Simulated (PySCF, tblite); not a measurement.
**C4H11BrSeSi: geometry, infrared bands and NMR shifts**

Wanted: the infrared bands and NMR shifts of C4H11BrSeSi (`CCCC[Se][SiH2]Br`), by calculation.

Computed with tblite 0.8.0 and PySCF 2.14.0, with density-fitted response routines of our own, on a single molecule in the gas phase. Atoms are numbered from 0 throughout.

### Step 1. The starting structure

18 atoms, charge 0, multiplicity 1; geometry from: force field or distance geometry start.

Bonds of the start (Å): C0–C1 1.50, C1–C2 1.53, C2–C3 1.50, C3–Se4 1.94, Se4–Si5 2.28, Si5–Br6 2.27, C0–H7 1.12, C0–H8 1.12, C0–H9 1.12, C1–H10 1.14, C1–H11 1.10, C2–H12 1.11, C2–H13 1.11, C3–H14 1.11, C3–H15 1.12, Si5–H16 1.46, Si5–H17 1.49.

### Step 2. Optimising the geometry with GFN2-xTB

Job settings and geometry (Å):

```
{"job": {"kind": "relax", "xc": "GFN2-xTB", "basis": "xTB"}, "charge": 0, "multiplicity": 1}
C     -2.670400     0.477100    -0.907800
C     -1.756300    -0.596000    -0.386000
C     -0.471500     0.112700     0.049400
C      0.545700    -0.841800     0.593300
Se     2.098900     0.202600     1.101300
Si     3.293800     0.689500    -0.782500
Br     4.261200    -1.228900    -1.508100
H     -2.487600     1.388300    -0.288500
H     -2.280700     0.695900    -1.934800
H     -3.740800     0.149500    -0.911600
H     -2.238800    -1.134200     0.489900
H     -1.531600    -1.369900    -1.129300
H     -0.084200     0.674100    -0.822300
H     -0.765500     0.862000     0.811700
H      0.750100    -1.575400    -0.217400
H      0.165700    -1.384800     1.499000
H      2.483100     1.311300    -1.825800
H      4.420200     1.574400    -0.371700
```

Command:

```sh
$ OMP_NUM_THREADS=1 python probes_run.py task.json out
```

One launch serves the whole session: the jobs run in the order shown.

What it wrote:

```text
step      E/eV     max force
  0    -631.89533    1.530
  1    -632.03818    0.834
  2    -632.11408    0.612
  3    -632.15109    0.452
  4    -632.18118    0.445
  5    -632.20878    0.515
  6    -632.23885    0.504
  7    -632.25820    0.273
  8    -632.27125    0.223
  9    -632.28181    0.241
 10    -632.29051    0.246
 11    -632.29622    0.171
 12    -632.30039    0.140
 13    -632.30521    0.181
 14    -632.31128    0.223
 15    -632.31639    0.165
 16    -632.31929    0.126
 17    -632.32137    0.134
 18    -632.32398    0.154
 19    -632.32732    0.190
 20    -632.33084    0.153
 21    -632.33421    0.163
 22    -632.33776    0.180
 23    -632.34179    0.162
 24    -632.34551    0.143
 25    -632.34793    0.095
 26    -632.34950    0.100
 27    -632.35117    0.105
 28    -632.35312    0.113
 29    -632.35459    0.085
 30    -632.35530    0.057
 31    -632.35566    0.047
 32    -632.35603    0.052
 33    -632.35647    0.063
 34    -632.35686    0.044
 35    -632.35715    0.039
 36    -632.35743    0.037
 37    -632.35780    0.058
 38    -632.35827    0.069
 39    -632.35874    0.050
 40    -632.35918    0.048
 41    -632.35965    0.056
 42    -632.36030    0.087
 43    -632.36121    0.110
 44    -632.36223    0.093
 45    -632.36312    0.071
 46    -632.36397    0.065
 47    -632.36489    0.091
 48    -632.36600    0.108
 49    -632.36720    0.111
 50    -632.36833    0.082
 51    -632.36929    0.064
 52    -632.37001    0.058
 53    -632.37040    0.051
 54    -632.37110    0.057
 55    -632.37155    0.043
 56    -632.37205    0.060
 57    -632.37268    0.070
 58    -632.37355    0.096
 59    -632.37446    0.129
 60    -632.37563    0.078
 61    -632.37691    0.074
 62    -632.37783    0.076
 63    -632.37914    0.089
 64    -632.38022    0.084
 65    -632.38126    0.085
 66    -632.38219    0.083
 67    -632.38326    0.084
 68    -632.38456    0.091
 69    -632.38558    0.084
 70    -632.38686    0.089
 71    -632.38881    0.108
 72    -632.39102    0.109
 73    -632.39308    0.097
 74    -632.39487    0.088
 75    -632.39671    0.114
 76    -632.39811    0.147
 77    -632.39967    0.088
 78    -632.40056    0.053
 79    -632.40125    0.057
 80    -632.40187    0.073
 81    -632.40274    0.064
 82    -632.40345    0.052
 83    -632.40388    0.040
 84    -632.40420    0.042
 85    -632.40449    0.048
 86    -632.40479    0.048
 87    -632.40507    0.041
 88    -632.40528    0.035
 89    -632.40556    0.035
 90    -632.40585    0.038
 91    -632.40616    0.034
 92    -632.40641    0.033
 93    -632.40658    0.028
 94    -632.40668    0.041
 95    -632.40682    0.027
 96    -632.40695    0.023
 97    -632.40712    0.025
 98    -632.40725    0.029
 99    -632.40748    0.036
100    -632.40775    0.030
101    -632.40803    0.029
102    -632.40822    0.030
103    -632.40837    0.034
104    -632.40854    0.034
105    -632.40880    0.034
106    -632.40906    0.039
107    -632.40922    0.036
108    -632.40946    0.040
109    -632.40970    0.037
110    -632.41008    0.040
111    -632.41046    0.051
112    -632.41091    0.054
113    -632.41129    0.047
114    -632.41158    0.026
115    -632.41170    0.027
116    -632.41183    0.029
117    -632.41203    0.043
118    -632.41239    0.057
119    -632.41291    0.052
120    -632.41338    0.046
121    -632.41369    0.037
122    -632.41393    0.040
123    -632.41424    0.040
124    -632.41472    0.047
125    -632.41531    0.057
126    -632.41590    0.051
127    -632.41638    0.041
128    -632.41678    0.061
129    -632.41715    0.040
130    -632.41741    0.026
131    -632.41751    0.023
132    -632.41763    0.024
133    -632.41775    0.019
134    -632.41782    0.037
135    -632.41790    0.022
136    -632.41796    0.014
137    -632.41802    0.019
138    -632.41806    0.023
139    -632.41812    0.020
140    -632.41817    0.015
141    -632.41822    0.013
142    -632.41826    0.010
```

Relaxation path: (not every step is listed)

| step | energy from step 0 (eV) | largest force (eV/Å) |
| --- | --- | --- |
| 0 | 0.0000 | 1.5300 |
| 1 | -0.1429 | 0.8338 |
| 2 | -0.2188 | 0.6116 |
| 3 | -0.2558 | 0.4519 |
| 4 | -0.2859 | 0.4447 |
| 5 | -0.3135 | 0.5148 |
| 6 | -0.3435 | 0.5039 |
| 7 | -0.3629 | 0.2727 |
| 8 | -0.3759 | 0.2226 |
| 20 | -0.4355 | 0.1531 |
| 32 | -0.4607 | 0.0524 |
| 44 | -0.4669 | 0.0934 |
| 56 | -0.4767 | 0.0602 |
| 68 | -0.4892 | 0.0915 |
| 80 | -0.5065 | 0.0726 |
| 92 | -0.5111 | 0.0327 |
| 104 | -0.5132 | 0.0340 |
| 116 | -0.5165 | 0.0288 |
| 128 | -0.5215 | 0.0605 |
| 137 | -0.5227 | 0.0193 |
| 138 | -0.5227 | 0.0232 |
| 139 | -0.5228 | 0.0204 |
| 140 | -0.5228 | 0.0151 |
| 141 | -0.5229 | 0.0132 |
| 142 | -0.5229 | 0.0098 |

Close pairs (by a distance rule), those that changed most:

| bond | before (Å) | after (Å) | change (Å) |
| --- | --- | --- | --- |
| Si5–Br6 | 2.268 | 2.222 | -0.045 |
| C1–H10 | 1.136 | 1.092 | -0.043 |
| C3–Se4 | 1.939 | 1.980 | +0.041 |
| Si5–H17 | 1.490 | 1.451 | -0.039 |
| C0–H8 | 1.120 | 1.088 | -0.033 |
| C0–H9 | 1.119 | 1.087 | -0.032 |
| C3–H15 | 1.122 | 1.091 | -0.031 |
| C0–H7 | 1.117 | 1.088 | -0.029 |

The end geometry stands in the next job.

### Step 3. Infrared spectrum with GFN2-xTB

Job settings and geometry (Å):

```
{"job": {"kind": "ir", "xc": "GFN2-xTB", "basis": "xTB"}, "charge": 0, "multiplicity": 1}
C     -2.601405     0.302660    -1.100279
C     -1.614272    -0.582421    -0.350146
C     -0.372414     0.198991     0.075643
C      0.620284    -0.713267     0.770068
Se     2.270878     0.220476     1.340642
Si     3.172654     0.700303    -0.684565
Br     2.641741    -0.860549    -2.174635
H     -2.924708     1.133521    -0.476941
H     -2.142377     0.704632    -2.000490
H     -3.478553    -0.269861    -1.390873
H     -2.097399    -1.005092     0.533496
H     -1.309917    -1.410602    -0.993556
H      0.086062     0.642739    -0.813118
H     -0.657679     1.013552     0.746841
H      0.921988    -1.541018     0.124100
H      0.203812    -1.119560     1.692797
H      2.653713     1.928796    -1.270741
H      4.618833     0.663017    -0.569416
```

What it wrote:

```text
mode    cm-1     km/mol
  1      25.4      3.70
  2      50.8      6.99
  3      58.1      1.80
  4      97.1      4.28
  5     118.9      2.68
  6     134.1      1.44
  7     188.6      0.01
  8     235.0      0.03
  9     264.1      0.86
 10     355.2     28.60
 11     385.5      0.98
 12     437.9     26.35
 13     453.9     56.47
 14     582.0     12.06
 15     614.8      0.29
 16     689.6    678.16
 17     751.9    126.75
 18     760.7    145.05
 19     800.8      3.50
 20     918.5      3.05
 21     939.6      3.97
 22    1035.5      2.64
 23    1063.0      1.02
 24    1099.2      0.33
 25    1116.7      3.84
 26    1203.5     30.10
 27    1205.6      1.05
 28    1258.2      1.71
 29    1279.8      0.26
 30    1299.1      7.60
 31    1360.3      4.33
 32    1416.5      1.87
 33    1436.8      6.85
 34    1485.9      2.43
 35    1492.5      0.16
 36    1502.8      2.27
 37    1503.8      2.97
 38    2302.7    207.68
 39    2356.0    180.47
 40    2945.4     10.09
 41    2951.3     32.31
 42    2967.5     16.84
 43    2974.3     10.71
 44    2978.6     55.12
 45    2988.1     35.05
 46    3033.7     45.70
 47    3038.2     43.21
 48    3044.9     29.64
```

The strongest bands and the atoms that carry them (share of the mass-weighted mode):

| cm⁻¹ | km/mol | atoms |
| --- | --- | --- |
| 454 | 56.5 | H17 41 %, H16 40 %, Si5 17 % |
| 690 | 678.2 | H16 56 %, H17 37 % |
| 752 | 126.8 | H16 18 %, H17 16 %, H14 14 %, H15 14 % |
| 761 | 145.1 | H16 32 %, H17 31 % |
| 2303 | 207.7 | H16 96 % |
| 2356 | 180.5 | H17 96 % |
| 2979 | 55.1 | H15 49 %, H10 20 %, H11 14 % |
| 3034 | 45.7 | H7 83 % |

### Step 4. NMR shieldings: PBE0/pcSseg-1

The job, as its differences from that of step 3:

```diff
@@ -1,2 +1,2 @@
-{"job": {"kind": "ir", "xc": "GFN2-xTB", "basis": "xTB"}, "charge": 0, "multiplicity": 1}
+{"job": {"kind": "nmr", "xc": "PBE0", "basis": "pcSseg-1"}, "charge": 0, "multiplicity": 1}
 C     -2.601405     0.302660    -1.100279
```

Level: GIAO PBE0/pcSseg-1 NMR shielding, non-relativistic, gas phase.

What it wrote:

```text
coarse grid: 68992 points
cycle   1  E = -5422.8049084268  dE = -1.737e+00  |g| = 9.949e-01  |ddm| = 3.944e+00
cycle   2  E = -5422.8056275475  dE = -7.191e-04  |g| = 6.051e-01  |ddm| = 8.053e-01
cycle   3  E = -5422.8514352942  dE = -4.581e-02  |g| = 1.889e-01  |ddm| = 6.095e-01
cycle   4  E = -5422.8605605513  dE = -9.125e-03  |g| = 4.819e-02  |ddm| = 2.335e-01
cycle   5  E = -5422.8610670662  dE = -5.065e-04  |g| = 1.219e-02  |ddm| = 5.381e-02
cycle   6  E = -5422.8611031991  dE = -3.613e-05  |g| = 1.802e-03  |ddm| = 1.120e-02
cycle   7  E = -5422.8611037409  dE = -5.418e-07  |g| = 6.853e-04  |ddm| = 2.415e-03
final grid: 142000 points
cycle   8  E = -5422.8611094860  dE = -6.278e-08  |g| = 8.793e-04  |ddm| = 2.702e-03
cycle   9  E = -5422.8611093924  dE =  9.358e-08  |g| = 1.116e-03  |ddm| = 1.825e-03
cycle  10  E = -5422.8611096335  dE = -2.411e-07  |g| = 9.921e-05  |ddm| = 9.811e-04
cycle  11  E = -5422.8611096357  dE = -2.259e-09  |g| = 1.417e-05  |ddm| = 1.039e-04
cycle  12  E = -5422.8611096358  dE = -5.093e-11  |g| = 4.241e-06  |ddm| = 2.231e-05
converged SCF energy = -5422.8611096358

GIAO shielding tensors (ppm)
atom      isotropic    diamagn.    paramagn.     s11        s22        s33       span
  0 C      170.198     245.412     -75.213    158.767    163.587    188.242     29.475
  1 C      158.284     248.343     -90.059    145.006    155.598    174.247     29.241
  2 C      145.484     251.381    -105.897    120.985    137.277    178.190     57.204
  3 C      152.293     248.983     -96.690    129.669    149.302    177.908     48.240
  4 Se    1903.355    3000.662   -1097.308   1676.088   1735.718   2298.258    622.170
  5 Si     348.535     877.061    -528.527    269.927    379.245    396.431    126.505
  6 Br    2764.541    3126.679    -362.138   2576.971   2829.487   2887.165    310.194
  7 H       30.744      29.211       1.533     26.340     28.895     36.996     10.657
  8 H       30.730      29.644       1.086     25.977     30.143     36.071     10.095
  9 H       30.455      27.208       3.247     25.649     27.291     38.424     12.775
 10 H       30.465      31.733      -1.268     25.218     30.448     35.727     10.509
 11 H       30.412      32.281      -1.870     25.475     31.564     34.196      8.721
 12 H       30.160      35.142      -4.982     24.600     31.064     34.817     10.217
 13 H       30.023      33.665      -3.642     24.878     31.341     33.850      8.972
 14 H       28.640      32.273      -3.633     23.724     29.350     32.846      9.123
 15 H       29.295      31.555      -2.260     22.361     29.000     36.526     14.165
 16 H       25.506      28.055      -2.549     20.209     24.156     32.153     11.944
 17 H       25.774      26.060      -0.286     20.352     23.984     32.985     12.633
```

Run time: 2.1 min. Hardware: 1 thread of Arm Neoverse N1, shared host; peak memory 1.1 GiB.

The references, computed at this level on geometries of the same kind, shield at (ppm): 1H TMS 31.72, 13C TMS 186.9, 29Si TMS 349.2, 77Se Me2Se 1758, 79Br HBr 2622. Their shielding less the atom's gives the shift. The references are single molecules in the gas phase. Atoms listed in one row are averaged.

| atoms | environment | σ (ppm) | δ (ppm) |
| --- | --- | --- | --- |
| C2 | sp3 CH2 | 145.5 | 41.4 |
| C3 | sp3 CH2 bonded to Se | 152.3 | 34.6 |
| C1 | sp3 CH2 | 158.3 | 28.6 |
| C0 | methyl carbon | 170.2 | 16.7 |
| H16, H17 | hydrogen on a silicon bonded to Br, Se | 25.64 | 6.08 |
| H14, H15 | hydrogen on an sp3 CH2 bonded to Se | 28.97 | 2.75 |
| H12, H13 | hydrogen on an sp3 CH2 | 30.09 | 1.63 |
| H10, H11 | hydrogen on an sp3 CH2 | 30.44 | 1.28 |
| H7, H8, H9 | hydrogen on a methyl carbon | 30.64 | 1.07 |
| Se4 | selenium bonded to C, Si | 1903 | -145 |
| Si5 | silicon bonded to Br, Se, 2 H | 348.5 | 0.6 |
| Br6 | bromine bonded to Si | 2765 | -142 |

Charges from the same density, by scheme (e):

| atoms | Mulliken | IAO | Hirshfeld | ESP fit |
| --- | --- | --- | --- | --- |
| C0 | -0.26 | -0.42 | -0.11 | -0.35 |
| C1 | -0.28 | -0.25 | -0.06 | 0.19 |
| C2 | -0.23 | -0.25 | -0.08 | 0.31 |
| C3 | -0.29 | -0.34 | -0.07 | -0.69 |
| Se4 | -0.33 | -0.11 | -0.05 | -0.09 |
| Si5 | 0.69 | 0.58 | 0.28 | 0.08 |
| Br6 | -0.37 | -0.26 | -0.10 | -0.12 |

Mayer bond orders: C0–C1 1.06, C1–C2 1.02, C2–C3 1.00, C3–Se4 1.03, Se4–Si5 1.00, Si5–Br6 0.90.

Orbitals, density, ELF and potential are computed afterwards from the orbital file.

Frontier orbitals at PBE0/pcSseg-1, with the share of their density that lies nearest to each atom:

| orbital | energy (eV) | lies on |
| --- | --- | --- |
| HOMO | -6.78 | Se4 79 % |
| LUMO | -0.79 | Si5 23 %; Se4 21 %; Br6 15 % |

ELF in a plane through or near 8 of the atoms.

Ten even steps from ' ' (0.00) to '@' (1.00):
```
                                                        
                                                        
                                                        
              ..--::    ::%%##                          
            ..**##++..  **@@@@::                        
            ++%%%%%%==::%%@@@@..  **%%==                
            ++%%%%%%++++**@@%%  ..@@@@@@                
            ::####++++##::..++..==@@@@@@                
      ..--....++##**==++++@@##########::                
      %%@@%%**==####--..::**::@@##--++::....            
    ::@@@@@@%%====::::  --@@%%**++%%++==##%%++          
    ::@@@@@@######  ..  **@@@@::..**##..%%%%**          
      %%@@@@**  ::++::  --@@@@  ::@@##++**##--          
      ..--::::++%%##..    --..  ##@@@@##....            
              ==##++            %%@@@@##                
                ::..            ..##**::                
                                                        
                                                        
                                                        
                                                        
```
The map spans 14.5 Å across and 9.9 Å up, centred on the molecule. Atoms in the plane (x, y in Å): C0 (2.6, -0.8), C3 (-0.6, 1.3), Si5 (-3.2, -0.6), H8 (2.2, -1.8), H10 (2.1, 1.3), H12 (-0.1, -0.7), H15 (-0.2, 2.3), H17 (-4.6, -0.5).

On the surface of density 0.002 e/bohr³ the electrostatic potential runs from -0.74 V near Se4 to 1.32 V near H17.

### Step 5. Outcome

| quantity | value |
| --- | --- |
| strongest single infrared mode (GFN2-xTB) | 690 cm⁻¹, 678 km/mol |
| zero-point energy (GFN2-xTB) | 87.5 kcal/mol |
| 13C shifts against TMS (PBE0/pcSseg-1) | 41.4, 34.6, 28.6, 16.7 ppm |
| 1H shifts against TMS (PBE0/pcSseg-1, means over atoms taken as alike) | 6.08, 2.75, 1.63, 1.28, 1.07 ppm |
| 77Se shifts against Me2Se (PBE0/pcSseg-1) | -145 ppm |
| 29Si shifts against TMS (PBE0/pcSseg-1) | 0.6 ppm |
| 79Br shifts against HBr (PBE0/pcSseg-1) | -142 ppm |
| surface potential, least and greatest | -0.74 V and 1.32 V |

Over 142 steps the energy fell by 0.523 eV; of the close pairs, Si5–Br6 changed most, 2.268 to 2.222 Å. No mode is imaginary among the 48: a minimum at this level. The strongest single mode, at 690 cm⁻¹, moves mainly H16 and H17. Unscaled tight-binding wavenumbers are off by several per cent, some by more. Its intensities can rank the bands wrongly. At PBE0/pcSseg-1: The largest span, 622 ppm, is at Se4, where the paramagnetic term is -1097 ppm. By nearest atom (PBE0/pcSseg-1), the HOMO sits on Se4 79 % and the LUMO on Si5 23 %; Se4 21 %. Spin-orbit coupling is left out, which matters for shieldings and couplings at and beside the heavy atoms.
